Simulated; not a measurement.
# Ta2P3Au: from a guess to a relaxed structure, part 2 of 2

Where does this trial cell of Ta2P3Au go when cell and atoms are let free?

DFT PBE, scalar-relativistic, plane waves, PAW.

## 4. Final relaxation

The end of the coarse run is made exact in the group found at a tolerance of 0.06 Å and reduced to its primitive cell.

File input.yaml:

```yaml
crystal:
  lattice:
    - [5.1895189089, 0.0, 0.0]
    - [-2.5947594544, 4.4942552085, 0.0]
    - [0.0, 0.0, 7.5321948519]
  atoms:
    - { symbol: Ta, position: [0.0, 0.0, 0.6462243229] }
    - { symbol: Ta, position: [0.0, 0.0, 0.3537756771] }
    - { symbol: P, position: [0.5, 0.0, 0.0] }
    - { symbol: P, position: [0.0, 0.5, 0.0] }
    - { symbol: P, position: [0.5, 0.5, 0.0] }
    - { symbol: Au, position: [0.0, 0.0, 0.0] }
basis:
  ecutwfc: 420
kpoints:
  mp_grid: { grid: [12, 12, 6] }
hamiltonian:
  xc: pbe
scf:
  occupations: { method: gaussian, width: 0.1 }
output:
  forces: true
  stress: true
  eigenvalues: true
  write_density: true
  write_potential: true
  elf: true
  volumetric_format: npy
relax:
  adjacent_minimum: "off"
  f_tol: 0.01
  max_steps: 80
  cell: { stress_tol: 0.05 }
```

Launch:

```console
$ dft run input.yaml --threads 1 --pin off --max-ram 2560MiB --backend cpu --events-out ev --progress --plain --runs-dir out
```

Log:

```text
Warning: RAYON_NUM_THREADS=1 ignored (pool sized by the plan → 1); use --threads N
[... 10 set-up lines as earlier in the session ...]
Crystal: 6 atoms, lattice volume = 175.674 Å³
Basis set: ecut = 420 eV, 3427 PW (Γ), exchange–correlation on 72×72×108 points (8 copies of the dense FFT grid, shifted against one another)
Bands: 36, of which v1, the nominal top of the filled ones, is band 30 counted from 1 (29 counted from 0)
[... 1 set-up line as earlier in the session ...]
Space group: P6/mmm (ITA 191), of the structure as read, at distance tolerance 5.6e-5 Å
k-points: 76 of 864
[... 10 set-up lines as earlier in the session ...]
SCF iter   1: F=—  HF=-35269.667709 eV  |F-HF|=—  |Δ(HF+E_count)|=         —  Δρ=2.75e-2  dr2=8.22e0  ethr=1.77e-3  ⟨swp⟩=7.4  Hψ=12450  notcnv=0
preconditioner: auto → LDOS  [metal: Δε(μ)=0.001 eV  Ē_g=6.103 eV  σ=0.100 eV  W_gap=0.01  n_scr=34 (ndim 8)  ℏωp=16.8 eV  f_vac=0.081  D(μ)=3.80/eV (n_scr^D=22)  β→1.0]
SCF iter   2: F=—  HF=-35269.870471 eV  |F-HF|=—  |Δ(HF+E_count)|=   2.03e-1  Δρ=4.15e-2  dr2=1.17e1  ethr=1.77e-3  ⟨swp⟩=3.9  Hψ=6066  notcnv=0  defer=58
SCF iter   3: F=—  HF=-35269.119569 eV  |F-HF|=—  |Δ(HF+E_count)|=   7.51e-1  Δρ=1.94e-2  dr2=2.69e0  ethr=1.77e-3  ⟨swp⟩=2.3  Hψ=3706  notcnv=0  defer=58
SCF iter   4: F=—  HF=-35268.917750 eV  |F-HF|=—  |Δ(HF+E_count)|=   2.02e-1  Δρ=1.90e-3  dr2=1.29e-2  ethr=1.77e-3  ⟨swp⟩=2.8  Hψ=4034  notcnv=0  defer=51
SCF iter   5: F=—  HF=-35268.917522 eV  |F-HF|=—  |Δ(HF+E_count)|=   2.28e-4  Δρ=6.97e-4  dr2=9.14e-4  ethr=2.16e-5  ⟨swp⟩=2.7  Hψ=4518  notcnv=0  defer=16
SCF iter   6: F=—  HF=-35268.917646 eV  |F-HF|=—  |Δ(HF+E_count)|=   1.24e-4  Δρ=2.97e-4  dr2=3.43e-4  ethr=1.52e-6  ⟨swp⟩=2.1  Hψ=4484  notcnv=0  defer=16
SCF iter   7: F=—  HF=-35268.917608 eV  |F-HF|=—  |Δ(HF+E_count)|=   3.77e-5  Δρ=1.12e-4  dr2=6.11e-5  ethr=5.71e-7  ⟨swp⟩=2.0  Hψ=4449  notcnv=0  defer=16
SCF iter   8: F=—  HF=-35268.917795 eV  |F-HF|=—  |Δ(HF+E_count)|=   1.87e-4  Δρ=4.27e-5  dr2=9.15e-6  ethr=1.02e-7  ⟨swp⟩=2.1  Hψ=3430  notcnv=0  defer=16
SCF iter   9: F=—  HF=-35268.917794 eV  |F-HF|=—  |Δ(HF+E_count)|=   8.06e-7  Δρ=9.39e-6  dr2=3.19e-7  ethr=1.52e-8  ⟨swp⟩=2.0  Hψ=3278  notcnv=0  defer=16
SCF iter  10: F=-35268.917794 eV  HF=-35268.917794 eV  |F-HF|=1.86e-9  |Δ(HF+E_count)|=   2.02e-8  Δρ=3.71e-6  dr2=3.99e-8  ethr=1.67e-10  ⟨swp⟩=14.5  Hψ=22307  notcnv=0
SCF 1 converged in 10 iterations: F = -35268.917794 eV  dr2 = 3.99e-8
relax step   1: F+E_penalty+E_count = -35268.91779447 eV  Δ(F+E_penalty+E_count) = +0.000e0 eV  max|allowed force component| = 1.394e-1 eV/Å  Δτ_max = 0.0000 Å  P = +0.339 GPa  Ω = 175.674 Å³  (10 SCF iters, dr2 threshold 1.00e-7 eV, accepted)
Crystal: 6 atoms, lattice volume = 176.947 Å³
Basis set: ecut = 420 eV, 3451 PW (Γ), exchange–correlation on 72×72×108 points (8 copies of the dense FFT grid, shifted against one another)
[... 2 set-up lines as earlier in the session ...]
iter 1 solved again at ethr=2.06e-5 eV; its pass at ethr=3.10e-3 eV (dr2=1.23e-2 eV) is discarded
SCF iter   1: F=—  HF=-35268.922099 eV  |F-HF|=—  |Δ(HF+E_count)|=         —  Δρ=1.28e-3  dr2=1.30e-2  ethr=2.06e-5  ⟨swp⟩=2.2  Hψ=13900  notcnv=0
preconditioner: auto → LDOS  [metal: Δε(μ)=0.007 eV  Ē_g=5.653 eV  σ=0.100 eV  W_gap=0.04  n_scr=34 (ndim 8)  ℏωp=16.7 eV  f_vac=0.104  D(μ)=8.41/eV (n_scr^D=84)  β→1.0]
SCF iter   2: F=—  HF=-35268.920876 eV  |F-HF|=—  |Δ(HF+E_count)|=   1.22e-3  Δρ=2.66e-4  dr2=1.18e-4  ethr=2.06e-5  ⟨swp⟩=2.1  Hψ=3212  notcnv=0
SCF iter   3: F=—  HF=-35268.921050 eV  |F-HF|=—  |Δ(HF+E_count)|=   1.74e-4  Δρ=1.43e-4  dr2=4.88e-5  ethr=1.97e-7  ⟨swp⟩=2.7  Hψ=5278  notcnv=0
SCF iter   4: F=—  HF=-35268.921040 eV  |F-HF|=—  |Δ(HF+E_count)|=   1.06e-5  Δρ=2.77e-5  dr2=1.94e-6  ethr=8.13e-8  ⟨swp⟩=2.0  Hψ=4796  notcnv=0
SCF iter   5: F=-35268.921040 eV  HF=-35268.921040 eV  |F-HF|=2.75e-7  |Δ(HF+E_count)|=   1.37e-7  Δρ=9.03e-6  dr2=4.32e-7  ethr=1.00e-9  ⟨swp⟩=14.2  Hψ=23087  notcnv=0
SCF 2 converged in 5 iterations: F = -35268.921040 eV  dr2 = 4.32e-7
relax step   2: F+E_penalty+E_count = -35268.92103967 eV  Δ(F+E_penalty+E_count) = -3.245e-3 eV  max|allowed force component| = 4.882e-2 eV/Å  Δτ_max = 0.0035 Å  P = +0.060 GPa  Ω = 176.947 Å³  energy of the carried Pulay correction = -1.956e-4 eV  (5 SCF iters, dr2 threshold 6.00e-7 eV, accepted)
Crystal: 6 atoms, lattice volume = 177.083 Å³
iter 1 solved again at ethr=5.66e-6 eV; its pass at ethr=3.10e-3 eV (dr2=3.39e-3 eV) is discarded
SCF iter   1: F=—  HF=-35268.921314 eV  |F-HF|=—  |Δ(HF+E_count)|=         —  Δρ=6.40e-4  dr2=3.42e-3  ethr=5.66e-6  ⟨swp⟩=2.5  Hψ=13482  notcnv=0
preconditioner: auto → LDOS  [metal: Δε(μ)=0.010 eV  Ē_g=5.636 eV  σ=0.100 eV  W_gap=0.05  n_scr=34 (ndim 8)  ℏωp=16.7 eV  f_vac=0.105  D(μ)=8.39/eV (n_scr^D=84)  β→1.0]
SCF iter   2: F=—  HF=-35268.921090 eV  |F-HF|=—  |Δ(HF+E_count)|=   2.24e-4  Δρ=1.03e-4  dr2=2.42e-5  ethr=5.66e-6  ⟨swp⟩=1.3  Hψ=2763  notcnv=0
SCF iter   3: F=—  HF=-35268.921264 eV  |F-HF|=—  |Δ(HF+E_count)|=   1.74e-4  Δρ=5.01e-5  dr2=1.22e-5  ethr=4.03e-8  ⟨swp⟩=2.8  Hψ=5015  notcnv=0
SCF iter   4: F=—  HF=-35268.921261 eV  |F-HF|=—  |Δ(HF+E_count)|=   2.79e-6  Δρ=1.79e-5  dr2=1.04e-6  ethr=2.03e-8  ⟨swp⟩=2.0  Hψ=4337  notcnv=0
SCF iter   5: F=—  HF=-35268.921261 eV  |F-HF|=—  |Δ(HF+E_count)|=   7.54e-8  Δρ=7.84e-6  dr2=3.19e-7  ethr=2.48e-10  ⟨swp⟩=13.2  Hψ=22486  notcnv=0
SCF iter   6: F=-35268.921261 eV  HF=-35268.921261 eV  |F-HF|=6.40e-10  |Δ(HF+E_count)|=   3.56e-8  Δρ=1.89e-6  dr2=9.41e-9  ethr=2.48e-10  ⟨swp⟩=10.2  Hψ=19185  notcnv=0
SCF 3 converged in 6 iterations: F = -35268.921261 eV  dr2 = 9.41e-9
relax step   3: F+E_penalty+E_count = -35268.92126121 eV  Δ(F+E_penalty+E_count) = -2.215e-4 eV  max|allowed force component| = 4.150e-3 eV/Å  Δτ_max = 0.0020 Å  P = +0.027 GPa  Ω = 177.083 Å³  energy of the carried Pulay correction = -2.164e-4 eV  (6 SCF iters, dr2 threshold 1.49e-7 eV, accepted)
Crystal: 6 atoms, lattice volume = 177.168 Å³
iter 1 solved again at ethr=8.27e-8 eV; its pass at ethr=3.10e-3 eV (dr2=4.96e-5 eV) is discarded
SCF iter   1: F=—  HF=-35268.921080 eV  |F-HF|=—  |Δ(HF+E_count)|=         —  Δρ=8.47e-5  dr2=5.43e-5  ethr=8.27e-8  ⟨swp⟩=2.6  Hψ=14001  notcnv=0
preconditioner: auto → LDOS  [metal: Δε(μ)=0.013 eV  Ē_g=5.628 eV  σ=0.100 eV  W_gap=0.07  n_scr=34 (ndim 8)  ℏωp=16.7 eV  f_vac=0.105  D(μ)=8.43/eV (n_scr^D=96)  β→1.0]
SCF iter   2: F=—  HF=-35268.921098 eV  |F-HF|=—  |Δ(HF+E_count)|=   1.84e-5  Δρ=3.39e-5  dr2=2.74e-6  ethr=8.27e-8  ⟨swp⟩=2.0  Hψ=3650  notcnv=0
SCF iter   3: F=—  HF=-35268.921269 eV  |F-HF|=—  |Δ(HF+E_count)|=   1.71e-4  Δρ=1.37e-5  dr2=8.40e-7  ethr=4.56e-9  ⟨swp⟩=2.7  Hψ=5144  notcnv=0
SCF iter   4: F=—  HF=-35268.921269 eV  |F-HF|=—  |Δ(HF+E_count)|=   1.38e-7  Δρ=3.92e-6  dr2=5.91e-8  ethr=1.40e-9  ⟨swp⟩=2.0  Hψ=4104  notcnv=0
SCF iter   5: F=-35268.921269 eV  HF=-35268.921269 eV  |F-HF|=2.71e-9  |Δ(HF+E_count)|=   6.75e-9  Δρ=9.97e-7  dr2=5.40e-9  ethr=2.16e-11  ⟨swp⟩=10.6  Hψ=19511  notcnv=0
SCF 4 converged in 5 iterations: F = -35268.921269 eV  dr2 = 5.40e-9
relax step   4: F+E_penalty+E_count = -35268.92126870 eV  Δ(F+E_penalty+E_count) = -7.484e-6 eV  max|allowed force component| = 5.737e-4 eV/Å  Δτ_max = 0.0004 Å  P = -0.002 GPa  Ω = 177.168 Å³  energy of the carried Pulay correction = -2.294e-4 eV  (5 SCF iters, dr2 threshold 1.30e-8 eV, accepted)
[... 1 set-up line as earlier in the session ...]
iter 1 solved again at ethr=3.20e-7 eV; its pass at ethr=3.10e-3 eV (dr2=1.92e-4 eV) is discarded
SCF iter   1: F=—  HF=-35268.920391 eV  |F-HF|=—  |Δ(HF+E_count)|=         —  Δρ=1.11e-4  dr2=6.90e-7  ethr=3.20e-7  ⟨swp⟩=4.1  Hψ=20314  notcnv=0
preconditioner: auto → LDOS  [metal: Δε(μ)=0.013 eV  Ē_g=5.627 eV  σ=0.100 eV  W_gap=0.07  n_scr=34 (ndim 8)  ℏωp=16.7 eV  f_vac=0.104  D(μ)=8.43/eV (n_scr^D=96)  β→1.0]
SCF iter   2: F=—  HF=-35268.921511 eV  |F-HF|=—  |Δ(HF+E_count)|=   1.12e-3  Δρ=4.92e-6  dr2=1.58e-7  ethr=1.15e-9  ⟨swp⟩=3.1  Hψ=5173  notcnv=0
SCF iter   3: F=—  HF=-35268.921511 eV  |F-HF|=—  |Δ(HF+E_count)|=   3.36e-8  Δρ=2.41e-6  dr2=1.84e-8  ethr=2.64e-10  ⟨swp⟩=2.1  Hψ=3690  notcnv=0
SCF iter   4: F=—  HF=-35268.921511 eV  |F-HF|=—  |Δ(HF+E_count)|=   6.23e-8  Δρ=1.47e-6  dr2=9.63e-9  ethr=3.06e-11  ⟨swp⟩=2.1  Hψ=3911  notcnv=0
SCF iter   5: F=—  HF=-35268.921511 eV  |F-HF|=—  |Δ(HF+E_count)|=  2.91e-11  Δρ=4.76e-7  dr2=1.08e-9  ethr=1.60e-11  ⟨swp⟩=2.0  Hψ=3627  notcnv=0
SCF iter   6: F=—  HF=-35268.921511 eV  |F-HF|=—  |Δ(HF+E_count)|=  1.53e-10  Δρ=1.46e-7  dr2=8.68e-11  ethr=1.81e-12  ⟨swp⟩=2.2  Hψ=3784  notcnv=0
SCF iter   7: F=-35268.921511 eV  HF=-35268.921511 eV  |F-HF|=1.46e-11  |Δ(HF+E_count)|=    0.00e0  Δρ=3.49e-8  dr2=2.55e-12  ethr=1.00e-12  ⟨swp⟩=9.1  Hψ=15121  notcnv=0
SCF 5 converged in 7 iterations: F = -35268.921511 eV  dr2 = 2.55e-12
relax step   5: F+E_penalty+E_count = -35268.92151088 eV  Δ(F+E_penalty+E_count) = -2.422e-4 eV  max|allowed force component| = 7.598e-4 eV/Å  Δτ_max = 0.0000 Å  P = -0.001 GPa  Ω = 177.168 Å³  stress off target by 4.32e-3 GPa  SCF on the basis re-selected at this cell (its energy is not comparable with the rows above)  (7 SCF iters)
basis re-selected at this cell: Δ(F+E_penalty+E_count) = -2.422e-4 eV, ΔP = +0.002 GPa vs the last step (what re-selecting the basis moved, of the pressure what is left beyond the Pulay correction that the steps carried, after the strain that the cell walked since its last selection, with what the two solves' SCF thresholds leave and, on support functions, any second-order correction that the steps lacked; it is no measure of the basis error at this ecutwfc). This SCF's stress stands 4.32e-3 GPa from its target on what of the cell is left free (relax.cell.stress_tol is 5.00e-2 GPa) and its largest allowed force component is 7.60e-4 eV/Å (relax.f_tol is 1.00e-2 eV/Å): within both
SCF converged after 7 iterations
Free energy (F): -35268.921511 eV
Harris-Foulkes:  -35268.921511 eV  (|F-HF|=1.46e-11)
Internal energy: -35268.879363 eV  (E = F + TS)
E sigma→0 (E₀):  -35268.900437 eV
Entropy (-TS):   -0.042148 eV (-7.025 meV/atom)
Fermi energy:    6.942099 eV
--- Per-component energies (eV) ---
  E_band       = -1002.596003
  E_kinetic    = 1536.081016
  E_local      = -7106.912127  (includes V_loc(G=0)·N_el)
  E_nonlocal   = 206.125984
  E_hartree    = 2911.231173
  E_xc         = -839.264231
  E_vxc        = -852.266360  (∫ρ·V_xc dr)
  E_paw        = -28206.891391  (= ΣΔE_a)
  E_vpaw       = -608.088671  (= ΣTr[D̂ρ^β])
  E_aug_tail   = 0.001731  (compensation charges beyond the density's cutoff)
  E_ewald      = -3769.251518
  E_smearing   = -0.042148  (= −TS)
  E_closure    = -0.000000  (closes the sum)
  Σ components = -35268.921511   (vs F -35268.921511, Δ=0.00e0)
--- Forces (eV/Å), atoms counted from 1 ---
  atom   1  Ta    -0.00000000    -0.00000000    -0.00075984
  atom   2  Ta     0.00000000     0.00000000     0.00075984
  atom   3  P     -0.00000000    -0.00000000     0.00000000
  atom   4  P      0.00000000    -0.00000000     0.00000000
  atom   5  P      0.00000000     0.00000000     0.00000000
  atom   6  Au     0.00000000    -0.00000000     0.00000000
  max |Σ_I F_I| component: 1.16e-18 eV/Å
--- Stress (GPa, compression-positive) ---
        0.001216       0.000000      -0.000000
        0.000000       0.001216      -0.000000
       -0.000000      -0.000000      -0.004317
  P = ⅓ Tr σ = -0.0006 GPa (-0.006 kbar)
--- Band table (eV; the first three rows and the last of 76) ---
  k-point 0: bands = ["-99.8889", "-61.4239", "-60.9926", "-51.3294", "-51.3256", "-51.3256", "-29.0362", "-28.0891", "-28.0891", "-27.6598", "-27.6598", "-26.0674", "-6.7375", "-2.2111", "-2.2111", "0.5219", "0.5432", "1.3721", "1.3721", "1.8405", "1.8405", "2.4395", "3.0651", "3.0651", "4.0273", "4.7271", "5.6749", "5.6749", "6.7632", "6.7632", "6.8946", "6.8946", "8.4187", "8.5196", "9.1227", "9.1227"]
  k-point 1: bands = ["-99.8889", "-61.4239", "-60.9925", "-51.3295", "-51.3256", "-51.3256", "-29.0341", "-28.0892", "-28.0892", "-27.6598", "-27.6598", "-26.0708", "-6.7360", "-2.2109", "-2.2109", "0.5433", "0.6358", "1.3542", "1.3542", "1.8510", "1.8510", "2.3425", "3.0653", "3.0653", "4.1181", "4.8722", "5.7145", "5.7145", "6.5071", "6.5071", "7.2385", "7.2385", "7.3391", "8.2011", "9.0193", "9.0193"]
  k-point 2: bands = ["-99.8889", "-61.4240", "-60.9924", "-51.3295", "-51.3256", "-51.3256", "-29.0297", "-28.0893", "-28.0893", "-27.6597", "-27.6597", "-26.0776", "-6.7329", "-2.2106", "-2.2106", "0.5434", "0.9079", "1.3209", "1.3209", "1.8697", "1.8697", "2.1391", "3.0656", "3.0656", "4.3273", "5.2413", "5.7959", "5.7959", "6.1280", "6.3099", "6.3099", "7.5638", "7.6751", "7.6751", "8.7491", "8.7491"]
  k-point 75: bands = ["-99.8889", "-61.4241", "-60.9923", "-51.3295", "-51.3257", "-51.3257", "-29.0274", "-28.0898", "-28.0898", "-27.6599", "-27.6599", "-26.0809", "-4.8337", "-4.8337", "-3.1724", "0.4650", "0.4650", "1.0348", "1.0348", "1.1069", "2.6297", "3.9031", "4.7669", "4.7669", "5.0035", "5.0035", "5.6761", "5.6761", "6.0636", "7.1978", "7.1978", "7.5114", "8.4294", "8.4294", "8.5675", "8.9046"]
--- Relaxed structure (4 steps of the walk, 4 accepted, 1 SCFs on fresh bases) ---
  F+E_penalty+E_count = -35268.92151088 eV   max|allowed force component| = 7.598e-4 eV/Å   (the final SCF, on the basis selected at the relaxed cell)
  cell:  # Å, volume = 177.1677 Å³
    - [5.214642132717603, -2.9007270877983884e-11, 3.50703585346865e-19]
    - [-2.6073210663336805, 4.516012558592612, -1.7535179267174334e-19]
    - [5.090197735998647e-19, -5.180319776135213e-34, 7.523239444634614]
  atoms:
    - { symbol: Ta, position: [-6.4857913207117244e-21, -4.163851934965653e-32, 0.6459828271210871] }
    - { symbol: Ta, position: [6.4857913207117305e-21, 4.1640876830912857e-32, 0.3540171728789128] }
    - { symbol: P, position: [0.5, 8.077935669463161e-28, -1.1995199648568294e-21] }
    - { symbol: P, position: [-2.7755575615628914e-17, 0.4999999999999999, -1.1995199648568294e-21] }
    - { symbol: P, position: [0.5, 0.5, -1.1995199648568294e-21] }
    - { symbol: Au, position: [-1.069390574149588e-35, -1.0692363213094685e-35, -1.1995199648568282e-21] }
```

Run time: 4.6 min. Hardware: 1 thread of Arm Neoverse N1, shared host; peak memory 0.66 GiB.

Step by step:

```
step  energy from step 1 (eV/cell)  largest force component (eV/Å)  pressure (GPa)  volume (Å³)
   1                        0.0000                          0.1394            0.34       175.67
   2                       -0.0032                          0.0488            0.06       176.95
   3                       -0.0035                          0.0042            0.03       177.08
   4                       -0.0035                          0.0006            0.00       177.17
   5                       -0.0037                          0.0008            0.00       177.17
```

Step 1 is the start. Step 5 repeats the geometry before it on a plane-wave basis chosen anew for that cell, so its energy need not be comparable with the rows above.

|  | before | after | change |
| --- | --- | --- | --- |
| a (Å) | 5.190 | 5.215 | +0.5 % |
| b (Å) | 5.190 | 5.215 | +0.5 % |
| c (Å) | 7.532 | 7.523 | -0.1 % |
| volume (Å³/atom) | 29.28 | 29.53 | +0.9 % |
| shortest distance (Å) | 2.203 | 2.197 | -0.3 % |
| space group (0.01 Å) | P6/mmm | P6/mmm | same |

Forces and stress were held to the start's 24 operations: a distortion of lower symmetry was not tested.

Density in a lattice plane of the grid's cell (edges 5.21 and 7.52 Å, at 0.000 of the third edge), which holds Ta and P and Au.

Ten even steps from '0' (0.02 e/Å³) to '9' (15.04 e/Å³):
```
6420000000000024
2100000000000001
0000000000000000
0000000000000000
1000000000000000
2210000000000012
2210000000000012
2210000000000012
1100000000000001
0000000000000000
1100000000000001
2210000000000012
2210000000000012
2210000000000012
1000000000000000
0000000000000000
0000000000000000
2100000000000001
6420000000000024
9730000000000037
```
Columns run along the first of these edges and rows up along the second, over one cell in 16 and 20 even steps from the bottom left corner. Atoms in the plane (fractional): Ta at (1.00, 0.65), Ta at (0.00, 0.35), P at (0.50, 1.00), Au at (1.00, 1.00).

ELF in the same plane.

Ten even steps from ' ' (0.02) to '@' (0.89):
```
****++----**%%==::==%%**----++**
====--::::++%%@@@@@@%%++::::--==
------::::--##@@@@@@##--::::----
--::::::....--**##**--....::::::
**++--........::--::........--++
++####::                  ::####
  ==##--  ....      ....  --##==
==****::::--::      ::--::::****
**++====++**==..  ..==**++====++
::::==**####++..  ..++####**==::
**++====++**==..  ..==**++====++
==****::::--::      ::--::::****
  ==##--  ....      ....  --##==
++####::                  ::####
**++--........::--::........--++
--::::::....--**##**--....::::::
------::::--##@@@@@@##--::::----
====--::::++%%@@@@@@%%++::::--==
****++----**%%==::==%%**----++**
@@##++----####      ####----++##
```
Columns run along the first of these edges and rows up along the second, over one cell in 16 and 20 even steps from the bottom left corner. Atoms in the plane (fractional): Ta at (1.00, 0.65), Ta at (0.00, 0.35), P at (0.50, 1.00), Au at (1.00, 1.00).

Both are smooth fields of the valence electrons: close to the nuclei they are not physical.

Maxima of ELF outside the ion cores: 0.91 beside P, off the lines to its neighbours, 0.8 Å from P; 0.76 in the shell around P, 0.8 Å from P; 0.73 between the atoms, 1.8 Å from Ta.

## 5. Changed: ecutwfc 300 eV, mp_grid.grid [8, 8, 4]

File input.yaml:

```yaml
crystal:
  lattice:
    - [5.2146421327, 0.0, 0.0]
    - [-2.6073210663, 4.5160125586, 0.0]
    - [0.0, 0.0, 7.5232394446]
  atoms:
    - { symbol: Ta, position: [0.0, 0.0, 0.6459828271] }
    - { symbol: Ta, position: [0.0, 0.0, 0.3540171729] }
    - { symbol: P, position: [0.5, 0.0, 0.0] }
    - { symbol: P, position: [0.0, 0.5, 0.0] }
    - { symbol: P, position: [0.5, 0.5, 0.0] }
    - { symbol: Au, position: [0.0, 0.0, 0.0] }
basis:
  ecutwfc: "300 eV"
kpoints:
  mp_grid: { grid: [8, 8, 4] }
hamiltonian:
  xc: pbe
scf:
  occupations: { method: gaussian, width: 0.1 }
output:
  forces: true
  eigenvalues: true
  stress: true
```

Launch:

```console
$ dft run input.yaml --threads 1 --pin off --max-ram 2560MiB --backend cpu --events-out ev --progress --plain --runs-dir out
```

Log, shortened:

```text
Warning: basis.ecutwfc = 300 eV is below the records' recommended 420 eV, and the density's cutoff is lower with it unless basis.ecutrho_ratio is high enough to keep the records' density cutoff: compare with a run at a higher cutoff
Warning: RAYON_NUM_THREADS=1 ignored (pool sized by the plan → 1); use --threads N
[...]
[... 3 set-up lines as earlier in the session ...]
[...]
--- Forces (eV/Å), atoms counted from 1 ---
  atom   1  Ta     0.00000000     0.00000000     0.11188207
  atom   2  Ta     0.00000000    -0.00000000    -0.11188207
  atom   3  P      0.00000000     0.00000000     0.00000000
  atom   4  P     -0.00000000     0.00000000     0.00000000
  atom   5  P     -0.00000000     0.00000000     0.00000000
  atom   6  Au     0.00000000     0.00000000     0.00000000
[...]
--- Stress (GPa, compression-positive) ---
        0.105553       0.000000       0.000000
       -0.000000       0.105553       0.000000
        0.000000       0.000000       0.320655
  P = ⅓ Tr σ = 0.1773 GPa (1.773 kbar)
--- Band table (eV; the first three rows and the last of 30) ---
[...]
```

Run time: 16 s. Hardware: 1 thread of Arm Neoverse N1, shared host; peak memory 0.4 GiB.

| run | ending | energy change | pressure (GPa) | gap (eV) | force (eV/Å) | cycles | time |
| --- | --- | --- | --- | --- | --- | --- | --- |
| step 4 | converged | 0 | 0.0 | 0.00 | 0.00 | - | 4.6 min |
| variant | converged | +46.3 meV/atom | 0.2 | 0.00 | 0.11 | 12 | 16 s |

Changing the cutoff and k-point mesh moves the energy by +46.3 meV/atom, and the largest force goes from 0.00 to 0.11 eV/Å. More than one kind of setting changed, and this run alone doesn't tell their shares apart. The log warns that the cutoff is under what these potentials recommend, so the shift holds truncation error. These settings are too coarse to quote as the system's properties.

## 6. What came out

This closing draws on all 2 parts. Changes of volume or cell count from the first structure of part 1.

```
                              quantity                                                                       value
symmetry at the end (tolerance 0.05 Å)                                                space group P6/mmm (No. 191)
                     conventional cell  a = 5.215 Å, b = 5.215 Å, c = 7.523 Å, α = 90.00°, β = 90.00°, γ = 120.00°
                                volume                                                               29.53 Å³/atom
     energy over the elements, black P                                                               +1.99 eV/atom
                       gap on the mesh                                                                none (metal)
```

What this shows: The space group P6/mmm (No. 191) is kept, and the volume per atom grows by 31.5 % from the first guess. With a positive formation energy it can't be a ground state. No finished test with a distortion of lower symmetry is shown, so the end may be a saddle point. The runs treat Au, Ta without spin-orbit coupling.
